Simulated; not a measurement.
# Al3InSb4: a closer look at a trial structure, part 2 of 2

This session takes a relaxed cell of Al3InSb4 and sets out to get its elastic tensor, locate the band edges and the effective masses and compute the optical spectrum.

DFT PBE, scalar-relativistic, plane waves, PAW. The steps go on from the part before.

## (4) Levels beside the edges

input.yaml reads:

```yaml
crystal:
  lattice:
    - [-3.1610997, 3.1610997, 6.3167974]
    - [3.1610997, -3.1610997, 6.3167974]
    - [3.1610997, 3.1610997, -6.3167974]
  atoms:
    - { symbol: Al, position: [0.5, 0.5, 0.0] }
    - { symbol: Al, position: [0.25, 0.75, 0.5] }
    - { symbol: Al, position: [0.75, 0.25, 0.5] }
    - { symbol: In, position: [0.0, 0.0, 0.0] }
    - { symbol: Sb, position: [0.868428, 0.868428, 0.478052] }
    - { symbol: Sb, position: [0.390376, 0.390376, 0.521948] }
    - { symbol: Sb, position: [0.131572, 0.609624, 0.0] }
    - { symbol: Sb, position: [0.609624, 0.131572, 0.0] }
basis:
  ecutwfc: 420
kpoints:
  mp_grid: { grid: [6, 6, 6] }
hamiltonian:
  xc: pbe
scf:
  occupations: { method: gaussian, width: 0.02 }
output:
  forces: false
  stress: false
  eigenvalues: true
  eigenstates:
    kpoints:
      - [0.0, 0.0, 0.0]
      - [-0.010062093, 0.010062093, 0.010062093]
      - [0.010062093, -0.010062093, -0.010062093]
      - [0.010062093, -0.010062093, 0.010062093]
      - [-0.010062093, 0.010062093, -0.010062093]
      - [0.020106991, 0.020106991, -0.020106991]
      - [-0.020106991, -0.020106991, 0.020106991]
      - [0.0, 0.0, 0.014229948]
      - [0.0, 0.0, -0.014229948]
      - [0.007102815, 0.021332764, -0.007102815]
      - [-0.007102815, -0.021332764, 0.007102815]
      - [0.021332764, 0.007102815, -0.007102815]
      - [-0.021332764, -0.007102815, 0.007102815]
      - [0.011608776, 0.011608776, 9.928e-06]
      - [-0.011608776, -0.011608776, -9.928e-06]
      - [0.0, 0.0, 0.0]
      - [-0.010062093, 0.010062093, 0.010062093]
      - [0.010062093, -0.010062093, -0.010062093]
      - [0.010062093, -0.010062093, 0.010062093]
      - [-0.010062093, 0.010062093, -0.010062093]
      - [0.020106991, 0.020106991, -0.020106991]
      - [-0.020106991, -0.020106991, 0.020106991]
      - [0.0, 0.0, 0.014229948]
      - [0.0, 0.0, -0.014229948]
      - [0.007102815, 0.021332764, -0.007102815]
      - [-0.007102815, -0.021332764, 0.007102815]
      - [0.021332764, 0.007102815, -0.007102815]
      - [-0.021332764, -0.007102815, 0.007102815]
      - [0.011608776, 0.011608776, 9.928e-06]
      - [-0.011608776, -0.011608776, -9.928e-06]
    e_range: [-2.290898, 2.290898]
checkpoint:
  read: start.run
  write: ck
  compress: false
  write_wavefunctions: false
  write_every: 100000
```

Command:

```
> dft run input.yaml --threads 4 --pin off --max-ram 8192MiB --backend cpu --events-out ev --progress --plain --runs-dir out
```

Output, cut to the lines that bear on the results:

```text
[...]
NSCF: frozen V_eff on 30 k-points
SCF converged after 3 iterations
Free energy (F): -33149.570347 eV
[...]
E sigma→0 (E₀):  -33149.570347 eV
Fermi energy:    6.437597 eV
[...]
--- Band table (eV; the first three rows and the last of 30) ---
[...]
```

Run time: 18 s. Hardware: 4 threads of Arm Neoverse V2, shared host; peak memory 0.73 GiB.

The search puts the valence top at k = (0.000, 0.000, 0.000) and the conduction bottom at (0.000, 0.000, 0.000), 0.79 eV apart.

Effective masses from the curvature, by central differences over 0.02 1/Å, in electron masses along Cartesian directions (n/a: flat, of the wrong sign, or not an extremum):

```tsv
carrier	band	x	y	z	[110]	[101]	[011]	[111]
hole	41	0.37	0.37	0.36	2.80	0.36	0.36	0.86
hole	40	0.05	0.05	0.36	0.05	0.13	0.13	0.08
electron	42	0.05	0.05	0.06	0.05	0.06	0.06	0.06
```

Spin-orbit coupling is left out. With atoms this heavy it can split or remix the bands at the edges, so these masses can change.

## (5) Optical spectrum

input.yaml reads:

```yaml
crystal:
  lattice:
    - [-3.1610997, 3.1610997, 6.3167974]
    - [3.1610997, -3.1610997, 6.3167974]
    - [3.1610997, 3.1610997, -6.3167974]
  atoms:
    - { symbol: Al, position: [0.5, 0.5, 0.0] }
    - { symbol: Al, position: [0.25, 0.75, 0.5] }
    - { symbol: Al, position: [0.75, 0.25, 0.5] }
    - { symbol: In, position: [0.0, 0.0, 0.0] }
    - { symbol: Sb, position: [0.868428, 0.868428, 0.478052] }
    - { symbol: Sb, position: [0.390376, 0.390376, 0.521948] }
    - { symbol: Sb, position: [0.131572, 0.609624, 0.0] }
    - { symbol: Sb, position: [0.609624, 0.131572, 0.0] }
basis:
  ecutwfc: 420
kpoints:
  mp_grid: { grid: [6, 6, 6] }
hamiltonian:
  xc: pbe
scf:
  occupations: { method: gaussian, width: 0.02 }
  n_extra_bands: 32
output:
  forces: false
  stress: false
  eigenvalues: true
  optics: { e_range: [0, 14], sigma: 0.1, nscf_kmesh: { grid: [9, 9, 9] } }
checkpoint:
  read: start.run
  write: ck
  compress: false
  write_wavefunctions: false
  write_every: 100000
```

Command:

```
> dft run input.yaml --threads 4 --pin off --max-ram 8192MiB --backend cpu --events-out ev --progress --plain --runs-dir out
```

Output:

```text
Warning: checkpoint.read: basis.xc_grid differs: saved 2, current 1 (points along each axis for each point of the dense box; where the key is left out runs that use forces, runs that use the stress, dielectric runs by a finite field, finite-displacement phonons, runs of phonons.displacement_patterns under a GGA or a meta-GGA, phonons by method: dfpt, dielectric runs by the response, runs on support functions, runs on PAW files under a meta-GGA or a hybrid on one, runs at kind: all_electron or under a hybrid on a GGA, runs under a text's formulas of a gradient, and runs on PAW files that evaluate rPW86 or Becke's exchange or LYP's correlation can take a finer level, which can go by the root key accuracy; a number is taken as typed: the saved number, typed, holds this deck to the state's level, where the deck is accepted there); the SCF iterates at this deck's level from the saved density; a trajectory continued from that state goes on on another energy surface; basis.xc_grid: 2, typed and accepted, keeps it on the saved one
Warning: RAYON_NUM_THREADS=4 ignored (pool sized by the plan → 4); use --threads N
scf.n_extra_bands = 32 over 41 filled bands (N_el = 82.0): the run solves 73 bands
[... 10 set-up lines as earlier in the session ...]
Crystal: 8 atoms, lattice volume = 252.484 Å³
Basis set: ecut = 420 eV, 4941 PW (Γ)
Bands: 73, of which v1, the nominal top of the filled ones, is band 41 counted from 1 (40 counted from 0)
[... 2 set-up lines as earlier in the session ...]
k-points: 30 of 216 (time reversal used)
[... 7 set-up lines as earlier in the session ...]
Initial density: read from a saved state, or passed on in memory by an earlier SCF of this step, an earlier step, the calling program or the single point that the run made first
[... 2 set-up lines as earlier in the session ...]
iter 1 solved again at ethr=4.02e-7 eV; its pass at ethr=3.10e-3 eV (dr2=3.30e-4 eV) is discarded
SCF iter   1: F=—  HF=-33149.570306 eV  |F-HF|=—  |Δ(HF+E_count)|=         —  Δρ=4.09e-6  dr2=6.20e-8  ethr=4.02e-7  ⟨swp⟩=13.3  Hψ=20729  notcnv=0  defer=69
eigensolver tolerance schedule: the retry pair's looser diagonalisation over-reported the residual by 5319.96 of it (diagonalisation noise at 2.23 of the residual, at the tolerance the schedule requests for it); recorded, not acted on — ethr = c·dr2/N_el stays at c = 1.0e-1
preconditioner: auto → Resta (q_TF=auto, 2.262 Å⁻¹)  ε∞=2.3  [insulator: Δε(μ)=0.791 eV  Ē_g=13.294 eV  σ=0.020 eV  W_gap=1.00  n_scr=44 (ndim 8)  ℏωp=15.1 eV  f_vac=0.030  D(μ)=0.00/eV (n_scr^D=0)  ε∞_Penn≈2.3]
SCF iter   2: F=—  HF=-33149.570347 eV  |F-HF|=—  |Δ(HF+E_count)|=   4.14e-5  Δρ=2.60e-6  dr2=2.30e-8  ethr=7.56e-11  ⟨swp⟩=3.2  Hψ=4314  notcnv=0  defer=47
SCF iter   3: F=—  HF=-33149.570347 eV  |F-HF|=—  |Δ(HF+E_count)|=   6.20e-8  Δρ=1.20e-6  dr2=5.84e-9  ethr=2.80e-11  ⟨swp⟩=3.1  Hψ=2885  notcnv=0  defer=45
SCF iter   4: F=—  HF=-33149.570347 eV  |F-HF|=—  |Δ(HF+E_count)|=   1.99e-8  Δρ=3.76e-7  dr2=7.02e-10  ethr=7.12e-12  ⟨swp⟩=2.2  Hψ=2171  notcnv=0  defer=45
SCF iter   5: F=—  HF=-33149.570347 eV  |F-HF|=—  |Δ(HF+E_count)|=  7.13e-10  Δρ=1.69e-7  dr2=8.78e-11  ethr=1.00e-12  ⟨swp⟩=2.1  Hψ=2318  notcnv=0  defer=44
SCF iter   6: F=-33149.570347 eV  HF=-33149.570347 eV  |F-HF|=7.28e-12  |Δ(HF+E_count)|=    0.00e0  Δρ=3.67e-8  dr2=9.00e-12  ethr=1.00e-12  ⟨swp⟩=11.8  Hψ=11185  notcnv=0
SCF 1 converged in 6 iterations: F = -33149.570347 eV  dr2 = 9.00e-12
NSCF: frozen V_eff on 75 k-points
Optics k sum: 0 of 75 k-points
[...]
WARN: the run was ended behind the SCF: a stop after 65 completed k-points of the optical sum inside the mesh's cells. The result of record stands; what else was asked for is given out only as far as it was finished by then, or is formed of that. The run will not end as completed
SCF converged after 6 iterations
Free energy (F): -33149.570347 eV
Harris-Foulkes:  -33149.570347 eV  (|F-HF|=7.28e-12)
Internal energy: -33149.570347 eV  (E = F + TS)
E sigma→0 (E₀):  -33149.570347 eV
Fermi energy:    6.437576 eV
--- Per-component energies (eV) ---
  E_band       = -914.065929
  E_kinetic    = 1135.777641
  E_local      = -9325.316171  (includes V_loc(G=0)·N_el)
  E_nonlocal   = 1851.772393
  E_hartree    = 4147.175106
  E_xc         = -884.237837
  E_vxc        = -566.072846  (∫ρ·V_xc dr)
  E_paw        = -23865.070464  (= ΣΔE_a)
  E_vpaw       = -2304.577266  (= ΣTr[D̂ρ^β])
  E_aug_tail   = 0.000013  (compensation charges beyond the density's cutoff)
  E_ewald      = -6209.671029
  E_smearing   = -0.000000  (= −TS)
  E_closure    = 0.000000  (closes the sum)
  Σ components = -33149.570347   (vs F -33149.570347, Δ=0.00e0)
--- Band table (eV; the first three rows and the last of 30) ---
  k-point 0: bands = ["-22.2059", "-22.2054", "-22.2036", "-22.2036", "-22.1944", "-22.1943", "-22.1937", "-22.1931", "-22.1931", "-22.1927", "-22.1899", "-22.1899", "-22.1780", "-22.1774", "-22.1773", "-22.1773", "-22.1769", "-22.1757", "-22.1756", "-22.1756", "-8.2740", "-8.2712", "-8.2712", "-8.2065", "-8.2036", "-4.4122", "-2.5853", "-2.5523", "-2.5523", "0.6161", "0.7741", "0.7955", "3.1701", "3.2775", "3.4421", "3.4421", "3.9909", "3.9909", "5.9933", "6.0420", "6.0420", "6.8328", "7.4000", "7.4159", "9.0932", "9.0932", "9.1281", "10.0460", "10.0460", "10.0515", "10.1971", "10.4579", "10.4579", "10.8346", "10.9433", "12.2990", "13.7099", "13.8749", "14.3173", "14.3173", "14.6523", "15.0437", "15.3396", "15.3396", "15.7216", "15.8401", "15.8401", "15.9167", "16.0606", "16.4848", "16.4848", "16.5397", "16.6661"]
  k-point 1: bands = ["-22.2056", "-22.2051", "-22.2038", "-22.2037", "-22.1943", "-22.1941", "-22.1935", "-22.1931", "-22.1930", "-22.1928", "-22.1905", "-22.1901", "-22.1778", "-22.1773", "-22.1772", "-22.1770", "-22.1769", "-22.1760", "-22.1758", "-22.1756", "-8.2744", "-8.2715", "-8.2715", "-8.2062", "-8.2035", "-4.2530", "-2.7362", "-2.7192", "-2.5817", "0.6930", "0.8553", "0.9194", "3.1534", "3.1699", "3.3073", "4.0031", "4.1163", "4.2514", "4.4800", "5.5036", "5.9601", "7.5275", "7.8497", "8.6314", "9.1068", "9.1175", "9.2981", "9.3527", "9.6644", "9.7145", "9.9417", "11.3519", "11.4238", "11.8489", "11.8910", "12.6187", "12.9105", "13.0998", "13.1699", "13.4232", "13.4729", "13.6135", "14.1718", "14.9388", "15.2844", "15.3306", "15.6189", "16.1118", "16.3279", "16.6598", "16.7047", "16.7703", "16.9589"]
  k-point 2: bands = ["-22.2050", "-22.2047", "-22.2042", "-22.2041", "-22.1939", "-22.1938", "-22.1936", "-22.1932", "-22.1928", "-22.1928", "-22.1912", "-22.1905", "-22.1778", "-22.1773", "-22.1771", "-22.1767", "-22.1765", "-22.1765", "-22.1760", "-22.1756", "-8.2754", "-8.2723", "-8.2717", "-8.2057", "-8.2032", "-3.8087", "-3.0300", "-2.9927", "-2.7294", "0.7689", "0.9118", "0.9337", "2.7286", "2.9496", "4.0071", "4.1370", "4.4484", "4.4812", "4.8934", "4.8961", "5.6627", "7.8192", "8.0697", "8.1727", "8.4723", "9.4803", "9.5542", "9.7702", "9.7930", "10.3037", "10.5214", "10.9481", "11.2215", "11.8203", "12.0249", "12.3587", "12.4249", "12.7538", "12.9141", "13.5156", "13.6127", "13.7089", "14.1208", "14.6184", "14.6321", "14.7250", "15.2902", "15.4561", "16.0220", "16.2938", "16.4982", "17.1314", "17.4979"]
  k-point 29: bands = ["-22.2070", "-22.2046", "-22.2034", "-22.2034", "-22.1961", "-22.1950", "-22.1930", "-22.1930", "-22.1928", "-22.1912", "-22.1901", "-22.1901", "-22.1783", "-22.1778", "-22.1778", "-22.1770", "-22.1767", "-22.1757", "-22.1751", "-22.1751", "-8.2746", "-8.2708", "-8.2708", "-8.2066", "-8.2035", "-3.7477", "-3.6957", "-2.5798", "-2.5798", "0.5737", "0.6445", "2.6227", "2.8453", "3.9059", "3.9399", "3.9399", "4.0736", "4.5634", "4.5634", "4.9098", "4.9098", "7.1175", "7.4067", "7.4067", "7.7269", "7.7306", "7.8192", "8.8516", "9.0959", "11.3838", "11.3838", "11.4581", "11.4581", "12.0048", "12.4761", "13.9740", "14.3423", "14.3423", "14.3879", "14.4549", "14.9476", "15.0723", "15.4605", "15.8480", "16.0191", "16.1312", "16.1312", "16.1932", "16.5220", "16.5677", "16.7162", "16.7162", "16.8868"]
Error: SIGTERM received: cancelled by the caller after 65 completed k-points of the optical sum inside the mesh's cells, in an analysis behind the self-consistent cycle: that cycle's result was reported, and what else the deck asks for behind it is given out only as far as it was finished by then, or is formed of that: a resume of the run directory makes the rest
```

Wall time 4 min (4 threads of Arm Neoverse V2, shared host).

The SCF converged, but the job hit its time limit in the analysis after it, so its record is incomplete and it isn't used below.

## (6) What came out

What follows sums up all 2 parts.

```
                                                quantity                                         value
                             C11, C12, C44 (relaxed-ion)                                71, 34, 34 GPa
                            B, G, E (Hill) (relaxed-ion)                                46, 26, 66 GPa
                             Poisson ratio (relaxed-ion)                                          0.26
                                       Debye temperature                                         254 K
largest piezoelectric component e, in size (relaxed-ion)                                     0.16 C/m²
                                       gap over the zone                               0.79 eV, direct
           valence top, conduction bottom (fractional k)  (0.000, 0.000, 0.000), (0.000, 0.000, 0.000)
                                             hole masses  0.05 to 2.80 m0 along the directions sampled
                                         electron masses  0.05 to 0.06 m0 along the directions sampled
```

In words: The tensor is positive definite (least eigenvalue 33 GPa), so the crystal resists every homogeneous strain. By Pugh's rule of thumb B/G = 1.74 (at 1.75) points to a borderline solid (a rule drawn from metals; insulators like this are brittle in practice); Young's modulus ranges from about 49 to 81 GPa with direction. Lacking a centre of inversion, it is piezoelectric, with |d| up to 4.7 pC/N. The curvatures give 0.05 m0 for electrons and 0.05 to 2.80 m0 for holes. These cover the sampled directions only. Spin-orbit coupling is left out, which matters for the bands of Sb.
